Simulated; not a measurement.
# MgAs2C (II-IV-V2 ordering on wurtzite lattice): testing the settings of optics runs, part 2 of 2

Aim: run 4 optics inputs for MgAs2C (II-IV-V2 ordering on wurtzite lattice) as typed, and read from each log whether it ends well.

Plane waves, PAW; the settings change from run to run, as each input shows.

### 4 Try 3

input.yaml

```yaml
crystal:
  lattice:
    - [3.0759791328, 0.0, 0.0]
    - [-1.5379895664, 2.6638760705, 0.0]
    - [0.0, 0.0, 8.7288447403]
  atoms:
    - { symbol: Mg, position: [0.3333333333, 0.6666666667, 0.0804416479] }
    - { symbol: C, position: [0.6666666667, 0.3333333333, 0.5154381519] }
    - { symbol: As, position: [0.3333333333, 0.6666666667, 0.4109542444] }
    - { symbol: As, position: [0.6666666667, 0.3333333333, 0.7431659558] }
kpoints:
  mp_grid: { grid: [6, 6, 2] }
hamiltonian:
  xc: lda
scf:
  occupations: { method: fermi_dirac, width: 0.02 }
output:
  optics:
    e_range: [2, 6]
    de: 0.05
    sigma: 0.25
    scissors: 0
    scheme: gaussian
    drude_damping: 0.2
    bands: scf
```

The run is started by

```bash
dft run input.yaml --threads 4 --pin off --max-ram 3686MiB --backend cpu --events-out ev --progress --plain --runs-dir out
```

What it wrote:

```text
Warning: RAYON_NUM_THREADS=4 ignored (pool sized by the plan → 4); use --threads N
Engine: dft, aarch64-unknown-linux-gnu
Pseudopotentials: kind: paw
Pseudopotential: Mg, paw, valence charge 10, recommended cutoff 420 eV (normal), Mg.paw
Pseudopotential: C, paw, valence charge 4, recommended cutoff 420 eV (normal), C.paw
Pseudopotential: As, paw, valence charge 15, recommended cutoff 420 eV (normal), As.paw
Functional definition: SPW92
  exchange = slater_x
  correlation = pw_c
Crystal: 4 atoms, lattice volume = 71.524 Å³
Basis set: ecut = 420 eV, 1385 PW (Γ)
Bands: 27, of which v1, the nominal top of the filled ones, is band 22 counted from 1 (21 counted from 0)
Symmetry: 6 space group operations
Space group: P3m1 (ITA 156), of the structure as read, at distance tolerance 4.2e-5 Å
k-points: 14 of 72 (time reversal used)
Non-local potential: Mg, projectors of the file, l = 0: 3, l = 1: 2, l = 2: 1
Non-local potential: C, projectors of the file, l = 0: 2, l = 1: 2, l = 2: 1
Non-local potential: As, projectors of the file, l = 0: 2, l = 1: 2, l = 2: 3, l = 3: 1
PAW form: soft (Blöchl's): semilocal exchange-correlation on the pseudo side does not see the compensation charge
PAW frozen core: Mg, regenerated for the run's functional, and the local potential with it (the file was generated under x = pbe(κ = 0.804, μ = 0.2195149727645171), c = pbe(β = 0.06672455060314922))
PAW frozen core: C, regenerated for the run's functional, and the local potential with it (the file was generated under x = pbe(κ = 0.804, μ = 0.2195149727645171), c = pbe(β = 0.06672455060314922))
PAW frozen core: As, regenerated for the run's functional, and the local potential with it (the file was generated under x = pbe(κ = 0.804, μ = 0.2195149727645171), c = pbe(β = 0.06672455060314922))
PAW one-centre angular grid: Mg, 110 points (default); XC on 64 Gauss nodes
PAW one-centre angular grid: C, 110 points (default); XC on 64 Gauss nodes
PAW one-centre angular grid: As, 590 points (default); XC on 64 Gauss nodes
Initial density: superposition of atomic densities (neutral atoms: chi_scale 0, normalization atom), corrected by the library's trained network
Initial wavefunctions: pseudopotential atomic-orbital guess
Functional: x = slater, c = lda
SCF iter   1: F=—  HF=-11690.005669 eV  |F-HF|=—  |Δ(HF+E_count)|=         —  Δρ=1.06e-2  dr2=3.94e-1  ethr=1.77e-3  ⟨swp⟩=6.1  Hψ=1614  notcnv=0
preconditioner: auto → Resta (q_TF=auto, 2.516 Å⁻¹)  ε∞=4.3  [insulator: Δε(μ)=0.112 eV  Ē_g=9.672 eV  σ=0.020 eV  W_gap=0.57  n_scr=24 (ndim 8)  ℏωp=17.6 eV  f_vac=0.000  D(μ)=4.15/eV (n_scr^D=50)  ε∞_Penn≈4.3]
SCF iter   2: F=—  HF=-11689.957039 eV  |F-HF|=—  |Δ(HF+E_count)|=   4.86e-2  Δρ=4.16e-3  dr2=8.01e-2  ethr=8.95e-4  ⟨swp⟩=2.0  Hψ=543  notcnv=0  defer=16
preconditioner: auto → Kerker (q_TF=auto, 2.516 Å⁻¹)  [metal: Δε(μ)=0.018 eV  Ē_g=9.641 eV  σ=0.020 eV  W_gap=0.21  n_scr=24 (ndim 8)  ℏωp=17.6 eV  f_vac=0.000  D(μ)=7.72/eV (n_scr^D=108)]
SCF iter   3: F=—  HF=-11689.948457 eV  |F-HF|=—  |Δ(HF+E_count)|=   8.58e-3  Δρ=2.44e-3  dr2=1.23e-2  ethr=1.82e-4  ⟨swp⟩=2.0  Hψ=435  notcnv=0  defer=16
SCF iter   4: F=—  HF=-11689.946906 eV  |F-HF|=—  |Δ(HF+E_count)|=   1.55e-3  Δρ=8.77e-4  dr2=2.36e-3  ethr=2.79e-5  ⟨swp⟩=2.2  Hψ=490  notcnv=0  defer=16
SCF iter   5: F=—  HF=-11689.946489 eV  |F-HF|=—  |Δ(HF+E_count)|=   4.18e-4  Δρ=3.47e-4  dr2=4.61e-4  ethr=5.37e-6  ⟨swp⟩=2.1  Hψ=465  notcnv=0  defer=16
SCF iter   6: F=—  HF=-11689.946390 eV  |F-HF|=—  |Δ(HF+E_count)|=   9.84e-5  Δρ=2.05e-4  dr2=2.67e-4  ethr=1.05e-6  ⟨swp⟩=2.0  Hψ=570  notcnv=0  defer=16
SCF iter   7: F=—  HF=-11689.946379 eV  |F-HF|=—  |Δ(HF+E_count)|=   1.14e-5  Δρ=1.57e-4  dr2=1.64e-4  ethr=6.08e-7  ⟨swp⟩=2.0  Hψ=394  notcnv=0  defer=16
SCF iter   8: F=—  HF=-11689.946367 eV  |F-HF|=—  |Δ(HF+E_count)|=   1.16e-5  Δρ=7.23e-5  dr2=3.57e-5  ethr=3.72e-7  ⟨swp⟩=1.0  Hψ=362  notcnv=0  defer=16
SCF iter   9: F=—  HF=-11689.946362 eV  |F-HF|=—  |Δ(HF+E_count)|=   4.88e-6  Δρ=1.33e-5  dr2=7.70e-7  ethr=8.12e-8  ⟨swp⟩=1.1  Hψ=363  notcnv=0  defer=16
SCF iter  10: F=—  HF=-11689.946360 eV  |F-HF|=—  |Δ(HF+E_count)|=   1.98e-6  Δρ=3.73e-6  dr2=6.42e-8  ethr=1.75e-9  ⟨swp⟩=2.0  Hψ=456  notcnv=0  defer=16
SCF iter  11: F=—  HF=-11689.946360 eV  |F-HF|=—  |Δ(HF+E_count)|=   6.03e-9  Δρ=1.14e-6  dr2=4.79e-9  ethr=1.46e-10  ⟨swp⟩=2.1  Hψ=433  notcnv=0  defer=16
SCF iter  12: F=—  HF=-11689.946360 eV  |F-HF|=—  |Δ(HF+E_count)|=  5.58e-10  Δρ=4.39e-7  dr2=3.18e-10  ethr=1.09e-11  ⟨swp⟩=2.2  Hψ=532  notcnv=0  defer=16
SCF iter  13: F=—  HF=-11689.946360 eV  |F-HF|=—  |Δ(HF+E_count)|=  7.28e-11  Δρ=1.52e-7  dr2=3.64e-11  ethr=1.00e-12  ⟨swp⟩=2.0  Hψ=563  notcnv=0  defer=16
SCF iter  14: F=-11689.946360 eV  HF=-11689.946360 eV  |F-HF|=0.00e0  |Δ(HF+E_count)|=  7.28e-12  Δρ=4.51e-8  dr2=2.43e-12  ethr=1.00e-12  ⟨swp⟩=7.1  Hψ=1116  notcnv=0
SCF 1 converged in 14 iterations: F = -11689.946360 eV  dr2 = 2.43e-12
Optics k sum: 0 of 14 k-points
[...]
SCF converged after 14 iterations
Free energy (F): -11689.946360 eV
Harris-Foulkes:  -11689.946360 eV  (|F-HF|=0.00e0)
Internal energy: -11689.938096 eV  (E = F + TS)
E sigma→0 (E₀):  -11689.942228 eV
Entropy (-TS):   -0.008265 eV (-2.066 meV/atom)
Fermi energy:    9.010858 eV
--- Per-component energies (eV) ---
  E_band       = -839.159498
  E_kinetic    = 369.714536
  E_local      = -5652.043293  (includes V_loc(G=0)·N_el)
  E_nonlocal   = -1204.835786
  E_hartree    = 2742.945231
  E_xc         = -233.581081
  E_vxc        = -254.787765  (∫ρ·V_xc dr)
  E_paw        = -3870.547665  (= ΣΔE_a)
  E_vpaw       = 416.902301  (= ΣTr[D̂ρ^β])
  E_aug_tail   = 0.000026  (compensation charges beyond the density's cutoff)
  E_ewald      = -3845.953836
  E_core_change = 4.363772  (= ΣΔE_core)
  E_smearing   = -0.008265  (= −TS)
  E_closure    = -0.000000  (closes the sum)
  Σ components = -11689.946360   (vs F -11689.946360, Δ=0.00e0)
--- Band table (eV; the first three rows and the last of 14) ---
  k-point 0: bands = ["-66.1265", "-33.5820", "-33.5197", "-33.5197", "-27.7753", "-27.7753", "-27.6624", "-27.6624", "-27.6508", "-26.8951", "-26.8790", "-26.8790", "-26.8659", "-26.8659", "-8.1967", "-4.0319", "0.6863", "4.9232", "5.3032", "6.9612", "6.9612", "11.4901", "12.4234", "12.9364", "12.9364", "14.2061", "14.2061"]
  k-point 1: bands = ["-66.1265", "-33.5820", "-33.5197", "-33.5197", "-27.7753", "-27.7753", "-27.6624", "-27.6624", "-27.6508", "-26.8951", "-26.8790", "-26.8790", "-26.8659", "-26.8659", "-8.1957", "-4.0487", "0.9528", "3.4117", "6.9610", "6.9610", "7.6089", "9.8125", "11.9360", "12.9362", "12.9362", "14.2046", "14.2046"]
  k-point 2: bands = ["-66.1256", "-33.5808", "-33.5289", "-33.5219", "-27.7765", "-27.7677", "-27.6661", "-27.6634", "-27.6460", "-26.8922", "-26.8788", "-26.8727", "-26.8686", "-26.8666", "-7.6907", "-3.5661", "1.0905", "4.4656", "5.3191", "5.8720", "6.2502", "10.1869", "11.8429", "12.6266", "12.6282", "13.9751", "14.4537"]
  k-point 13: bands = ["-66.1226", "-33.5768", "-33.5456", "-33.5455", "-27.7651", "-27.7561", "-27.6727", "-27.6725", "-27.6301", "-26.8798", "-26.8734", "-26.8733", "-26.8657", "-26.8657", "-3.5860", "-2.7179", "-0.1141", "1.4692", "4.9579", "5.1000", "6.0796", "7.0923", "9.9130", "10.2539", "11.2647", "12.0879", "13.9607"]
```

It took 29 s on 4 threads of Arm Neoverse V1, shared host; peak memory 0.92 GiB.

optics.tsv begins:

```
# eps2_relative_error = 0.0054
# drude_weight_relative_error = 0.0500
# drude_damping_ev = 2e-1
# drude_plasma_energy_squared_ev2(xx yy zz xy xz yz) = 39.078482 39.078482 2.101270 0.000000 0.000000 -0.000000
# drude_plasma_energy_ev(xx yy zz) = 6.251278 6.251278 1.449576
# f_sum_n_eff(xx yy zz) = 11.764265 11.764265 10.971815 of n_electrons = 44.000000
# n_bands = 27
# valid_up_to_ev = 2.801472
```

The dielectric function from optics.tsv (yy equals xx), one row in 2, cut at 2.8 eV, above which the bands summed leave lines out:

```csv
E (eV),ε₂ xx,ε₂ zz,ε₁ xx,ε₁ zz
2.00,22.03,18.16,-9.79,14.36
2.10,19.95,18.89,-10.14,14.19
2.20,18.04,20.29,-9.99,13.87
2.30,16.51,22.16,-9.62,12.70
2.40,15.25,23.71,-9.33,10.37
2.50,14.03,24.07,-9.12,7.39
2.60,12.74,23.19,-8.80,4.80
2.70,11.59,21.84,-8.23,3.24
2.80,10.80,20.89,-7.56,2.40
```

### 5 Try 4

Edit input.yaml of step 4 so:

```diff
@@ -18,8 +18,8 @@
   optics:
-    e_range: [2, 6]
-    de: 0.05
-    sigma: 0.25
+    e_range: [0, 6]
+    de: 0.2
+    sigma: 0.15
     scissors: 0
     scheme: gaussian
-    drude_damping: 0.2
-    bands: scf
+    drude_damping: 0.02
+    bands: { spectra_wanted_up_to: 6 }
```

The run is started by

```bash
dft run input.yaml --threads 4 --pin off --max-ram 3686MiB --backend cpu --events-out ev --progress --plain --runs-dir out
```

What it wrote:

```text
Warning: RAYON_NUM_THREADS=4 ignored (pool sized by the plan → 4); use --threads N
Engine: dft, aarch64-unknown-linux-gnu
Pseudopotentials: kind: paw
Pseudopotential: Mg, paw, valence charge 10, recommended cutoff 420 eV (normal), Mg.paw
Pseudopotential: C, paw, valence charge 4, recommended cutoff 420 eV (normal), C.paw
Pseudopotential: As, paw, valence charge 15, recommended cutoff 420 eV (normal), As.paw
Functional definition: SPW92
  exchange = slater_x
  correlation = pw_c
Crystal: 4 atoms, lattice volume = 71.524 Å³
Basis set: ecut = 420 eV, 1385 PW (Γ)
Bands: 27, of which v1, the nominal top of the filled ones, is band 22 counted from 1 (21 counted from 0)
Symmetry: 6 space group operations
Space group: P3m1 (ITA 156), of the structure as read, at distance tolerance 4.2e-5 Å
k-points: 14 of 72 (time reversal used)
Non-local potential: Mg, projectors of the file, l = 0: 3, l = 1: 2, l = 2: 1
Non-local potential: C, projectors of the file, l = 0: 2, l = 1: 2, l = 2: 1
Non-local potential: As, projectors of the file, l = 0: 2, l = 1: 2, l = 2: 3, l = 3: 1
PAW form: soft (Blöchl's): semilocal exchange-correlation on the pseudo side does not see the compensation charge
PAW frozen core: Mg, regenerated for the run's functional, and the local potential with it (the file was generated under x = pbe(κ = 0.804, μ = 0.2195149727645171), c = pbe(β = 0.06672455060314922))
PAW frozen core: C, regenerated for the run's functional, and the local potential with it (the file was generated under x = pbe(κ = 0.804, μ = 0.2195149727645171), c = pbe(β = 0.06672455060314922))
PAW frozen core: As, regenerated for the run's functional, and the local potential with it (the file was generated under x = pbe(κ = 0.804, μ = 0.2195149727645171), c = pbe(β = 0.06672455060314922))
PAW one-centre angular grid: Mg, 110 points (default); XC on 64 Gauss nodes
PAW one-centre angular grid: C, 110 points (default); XC on 64 Gauss nodes
PAW one-centre angular grid: As, 590 points (default); XC on 64 Gauss nodes
Initial density: superposition of atomic densities (neutral atoms: chi_scale 0, normalization atom), corrected by the library's trained network
Initial wavefunctions: pseudopotential atomic-orbital guess
Functional: x = slater, c = lda
SCF iter   1: F=—  HF=-11690.005669 eV  |F-HF|=—  |Δ(HF+E_count)|=         —  Δρ=1.06e-2  dr2=3.94e-1  ethr=1.77e-3  ⟨swp⟩=6.1  Hψ=1614  notcnv=0
preconditioner: auto → Resta (q_TF=auto, 2.516 Å⁻¹)  ε∞=4.3  [insulator: Δε(μ)=0.112 eV  Ē_g=9.672 eV  σ=0.020 eV  W_gap=0.57  n_scr=24 (ndim 8)  ℏωp=17.6 eV  f_vac=0.000  D(μ)=4.15/eV (n_scr^D=50)  ε∞_Penn≈4.3]
SCF iter   2: F=—  HF=-11689.957039 eV  |F-HF|=—  |Δ(HF+E_count)|=   4.86e-2  Δρ=4.16e-3  dr2=8.01e-2  ethr=8.95e-4  ⟨swp⟩=2.0  Hψ=543  notcnv=0  defer=16
preconditioner: auto → Kerker (q_TF=auto, 2.516 Å⁻¹)  [metal: Δε(μ)=0.018 eV  Ē_g=9.641 eV  σ=0.020 eV  W_gap=0.21  n_scr=24 (ndim 8)  ℏωp=17.6 eV  f_vac=0.000  D(μ)=7.72/eV (n_scr^D=108)]
SCF iter   3: F=—  HF=-11689.948457 eV  |F-HF|=—  |Δ(HF+E_count)|=   8.58e-3  Δρ=2.44e-3  dr2=1.23e-2  ethr=1.82e-4  ⟨swp⟩=2.0  Hψ=435  notcnv=0  defer=16
SCF iter   4: F=—  HF=-11689.946906 eV  |F-HF|=—  |Δ(HF+E_count)|=   1.55e-3  Δρ=8.77e-4  dr2=2.36e-3  ethr=2.79e-5  ⟨swp⟩=2.2  Hψ=490  notcnv=0  defer=16
SCF iter   5: F=—  HF=-11689.946489 eV  |F-HF|=—  |Δ(HF+E_count)|=   4.18e-4  Δρ=3.47e-4  dr2=4.61e-4  ethr=5.37e-6  ⟨swp⟩=2.1  Hψ=465  notcnv=0  defer=16
SCF iter   6: F=—  HF=-11689.946390 eV  |F-HF|=—  |Δ(HF+E_count)|=   9.84e-5  Δρ=2.05e-4  dr2=2.67e-4  ethr=1.05e-6  ⟨swp⟩=2.0  Hψ=570  notcnv=0  defer=16
SCF iter   7: F=—  HF=-11689.946379 eV  |F-HF|=—  |Δ(HF+E_count)|=   1.14e-5  Δρ=1.57e-4  dr2=1.64e-4  ethr=6.08e-7  ⟨swp⟩=2.0  Hψ=394  notcnv=0  defer=16
SCF iter   8: F=—  HF=-11689.946367 eV  |F-HF|=—  |Δ(HF+E_count)|=   1.16e-5  Δρ=7.23e-5  dr2=3.57e-5  ethr=3.72e-7  ⟨swp⟩=1.0  Hψ=362  notcnv=0  defer=16
SCF iter   9: F=—  HF=-11689.946362 eV  |F-HF|=—  |Δ(HF+E_count)|=   4.88e-6  Δρ=1.33e-5  dr2=7.70e-7  ethr=8.12e-8  ⟨swp⟩=1.1  Hψ=363  notcnv=0  defer=16
SCF iter  10: F=—  HF=-11689.946360 eV  |F-HF|=—  |Δ(HF+E_count)|=   1.98e-6  Δρ=3.73e-6  dr2=6.42e-8  ethr=1.75e-9  ⟨swp⟩=2.0  Hψ=456  notcnv=0  defer=16
SCF iter  11: F=—  HF=-11689.946360 eV  |F-HF|=—  |Δ(HF+E_count)|=   6.03e-9  Δρ=1.14e-6  dr2=4.79e-9  ethr=1.46e-10  ⟨swp⟩=2.1  Hψ=433  notcnv=0  defer=16
SCF iter  12: F=—  HF=-11689.946360 eV  |F-HF|=—  |Δ(HF+E_count)|=  5.58e-10  Δρ=4.39e-7  dr2=3.18e-10  ethr=1.09e-11  ⟨swp⟩=2.2  Hψ=532  notcnv=0  defer=16
SCF iter  13: F=—  HF=-11689.946360 eV  |F-HF|=—  |Δ(HF+E_count)|=  7.28e-11  Δρ=1.52e-7  dr2=3.64e-11  ethr=1.00e-12  ⟨swp⟩=2.0  Hψ=563  notcnv=0  defer=16
SCF iter  14: F=-11689.946360 eV  HF=-11689.946360 eV  |F-HF|=0.00e0  |Δ(HF+E_count)|=  7.28e-12  Δρ=4.51e-8  dr2=2.43e-12  ethr=1.00e-12  ⟨swp⟩=7.1  Hψ=1116  notcnv=0
SCF 1 converged in 14 iterations: F = -11689.946360 eV  dr2 = 2.43e-12
NSCF: frozen V_eff on 14 k-points
Optics k sum: 0 of 14 k-points
[...]
output.optics: what the bands over the 34 summed would add to eps1, eps2 and the energy-loss function is held between a lower and an upper bound (8 Lanczos steps). eps1, eps2 and their loss function (loss_summed_bands) are given on every row as the summed bands alone make them. Along an axis, on a row where the two bounds hold the loss function to about 1 % of the greater of itself and 0.5 % of |1/eps|, its cell (loss_completed) is given, with the completed eps1 and eps2 that it is formed of (a cell that is left empty reads nan in the table and null in the record). The two bounds hold it so along every axis on all 30 rows up to 6.000 eV. The run works to bound the rows up to 6.000 eV and no higher ones: a peak of the loss function over that energy may be left empty with no warning. To have the run work for it, set output.optics.bands.spectra_wanted_up_to to a higher energy. perfect_screening_sum, loss_f_sum_n_eff and, beside carriers, perfect_screening_limit are those of loss_summed_bands: over the bounded function the two sums would run over rows that are not all bounded, and lack what the bands left out lay past the top of the energy grid. Bounded is said of the bands left out alone, which are those that the basis at basis.ecutwfc holds: it says nothing of that cutoff, of the k-point mesh, of what the sum inside its cells errs by (eps2_relative_error), of the factors of all_electron_strengths, nor of how far the SCF is converged. The bands left out are taken at the k-points, and what their mean over the points' cells stands off that by is in neither bound: the run's estimate of it, which the test of a row counts in, is 0.11 % of |eps| at the most among the values given; where the mean stood off by over 0.5 % the points' spread read 0.1 to 3 times that
SCF converged after 14 iterations
Free energy (F): -11689.946360 eV
Harris-Foulkes:  -11689.946360 eV  (|F-HF|=0.00e0)
Internal energy: -11689.938096 eV  (E = F + TS)
E sigma→0 (E₀):  -11689.942228 eV
Entropy (-TS):   -0.008265 eV (-2.066 meV/atom)
Fermi energy:    9.010858 eV
--- Per-component energies (eV) ---
  E_band       = -839.159498
  E_kinetic    = 369.714536
  E_local      = -5652.043293  (includes V_loc(G=0)·N_el)
  E_nonlocal   = -1204.835786
  E_hartree    = 2742.945231
  E_xc         = -233.581081
  E_vxc        = -254.787765  (∫ρ·V_xc dr)
  E_paw        = -3870.547665  (= ΣΔE_a)
  E_vpaw       = 416.902301  (= ΣTr[D̂ρ^β])
  E_aug_tail   = 0.000026  (compensation charges beyond the density's cutoff)
  E_ewald      = -3845.953836
  E_core_change = 4.363772  (= ΣΔE_core)
  E_smearing   = -0.008265  (= −TS)
  E_closure    = -0.000000  (closes the sum)
  Σ components = -11689.946360   (vs F -11689.946360, Δ=0.00e0)
--- Band table (eV; the first three rows and the last of 14) ---
  k-point 0: bands = ["-66.1265", "-33.5820", "-33.5197", "-33.5197", "-27.7753", "-27.7753", "-27.6624", "-27.6624", "-27.6508", "-26.8951", "-26.8790", "-26.8790", "-26.8659", "-26.8659", "-8.1967", "-4.0319", "0.6863", "4.9232", "5.3032", "6.9612", "6.9612", "11.4901", "12.4234", "12.9364", "12.9364", "14.2061", "14.2061"]
  k-point 1: bands = ["-66.1265", "-33.5820", "-33.5197", "-33.5197", "-27.7753", "-27.7753", "-27.6624", "-27.6624", "-27.6508", "-26.8951", "-26.8790", "-26.8790", "-26.8659", "-26.8659", "-8.1957", "-4.0487", "0.9528", "3.4117", "6.9610", "6.9610", "7.6089", "9.8125", "11.9360", "12.9362", "12.9362", "14.2046", "14.2046"]
  k-point 2: bands = ["-66.1256", "-33.5808", "-33.5289", "-33.5219", "-27.7765", "-27.7677", "-27.6661", "-27.6634", "-27.6460", "-26.8922", "-26.8788", "-26.8727", "-26.8686", "-26.8666", "-7.6907", "-3.5661", "1.0905", "4.4656", "5.3191", "5.8720", "6.2502", "10.1869", "11.8429", "12.6266", "12.6282", "13.9751", "14.4537"]
  k-point 13: bands = ["-66.1226", "-33.5768", "-33.5456", "-33.5455", "-27.7651", "-27.7561", "-27.6727", "-27.6725", "-27.6301", "-26.8798", "-26.8734", "-26.8733", "-26.8657", "-26.8657", "-3.5860", "-2.7179", "-0.1141", "1.4692", "4.9579", "5.1000", "6.0796", "7.0923", "9.9130", "10.2539", "11.2647", "12.0879", "13.9607"]
```

Run time: 43 s. Hardware: 4 threads of Arm Neoverse V1, shared host; peak memory 0.76 GiB.

optics.tsv begins:

```
# eps2_relative_error = 0.0044
# drude_weight_relative_error = 0.0500
# drude_damping_ev = 2e-2
# drude_plasma_energy_squared_ev2(xx yy zz xy xz yz) = 39.043566 39.043566 2.102426 0.000000 0.000000 -0.000000
# drude_plasma_energy_ev(xx yy zz) = 6.248485 6.248485 1.449975
# f_sum_n_eff(xx yy zz) = 14.330714 14.330714 14.717093 of n_electrons = 44.000000
# n_bands = 34
# n_bands_set_by = photon_energy
# valid_up_to_ev = 9.610100
```

The dielectric function from optics.tsv (yy equals xx), one row in 2 (narrow peaks fall between the rows):

```
E (eV)  ε₂ xx  ε₂ zz    ε₁ xx   ε₁ zz
  0.20  98.67   5.66  -924.33  -21.97
  0.60  26.85   9.02   -87.38   26.02
  1.00  18.22  17.55   -17.34   16.83
  1.40  26.90  14.87    -4.18   17.28
  1.80  24.37  17.41    -7.33   16.19
  2.20  16.71  19.06    -9.93   15.61
  2.60  12.29  23.57    -9.06    3.41
  3.00  10.27  20.96    -6.34    1.49
  3.40   5.09  13.23    -5.65   -2.85
  3.80   4.44  12.97    -1.92   -0.29
  4.20   4.64  12.77    -0.28   -2.85
  4.60   5.29   8.24     1.84   -4.62
  5.00   7.48   6.41     2.45   -1.89
  5.40   9.22   6.84    -0.29   -0.87
  5.80   9.35   8.28    -1.05   -0.94
```

Tallest peaks of ε₂ (mean of the periodic axes): 22.9 at 1.40 eV, 18.4 at 2.40 eV, 13.8 at 3.00 eV. At the low end of the range, 0.20 eV, ε₂ stands higher still (67.7). The bands are partly filled, so the low end hangs on the mesh and the damping.

### 6 Summary

The summary covers parts 1 to 2.

```tsv
try	settings	ended	result	fault	time
1	PBEsol, 6×6×2, gaussian width 0.03 eV, scissors 0 eV	ended, no usable result		the energy step is wider than the whole range	46 s
2	PBEsol, 12×12×4, fermi-dirac width 0.15 eV, scissors 0 eV	converged	tallest peak of ε₂: none; ε₂ is largest at the low end of the range (78.7 at 0.60 eV) (complete to 2.6 eV) (the range starts at 0.6 eV, above the onset)		6 s
3	LDA, 6×6×2, gaussian width 0.25 eV, scissors 0 eV	converged	tallest peak of ε₂: none; ε₂ is largest at the low end of the range (20.7 at 2.00 eV) (complete to 2.8 eV) (the range starts at 2.0 eV, above the onset)		29 s
4	LDA, 6×6×2, gaussian width 0.15 eV, scissors 0 eV	converged	tallest peak of ε₂: 22.9 at 1.40 eV, under the rise at the low end (67.7 at 0.20 eV)		43 s
```

**Reading.** 1 ended, no usable result, 3 converged. These values shouldn't be quoted for the material: the settings weren't chosen for accuracy.
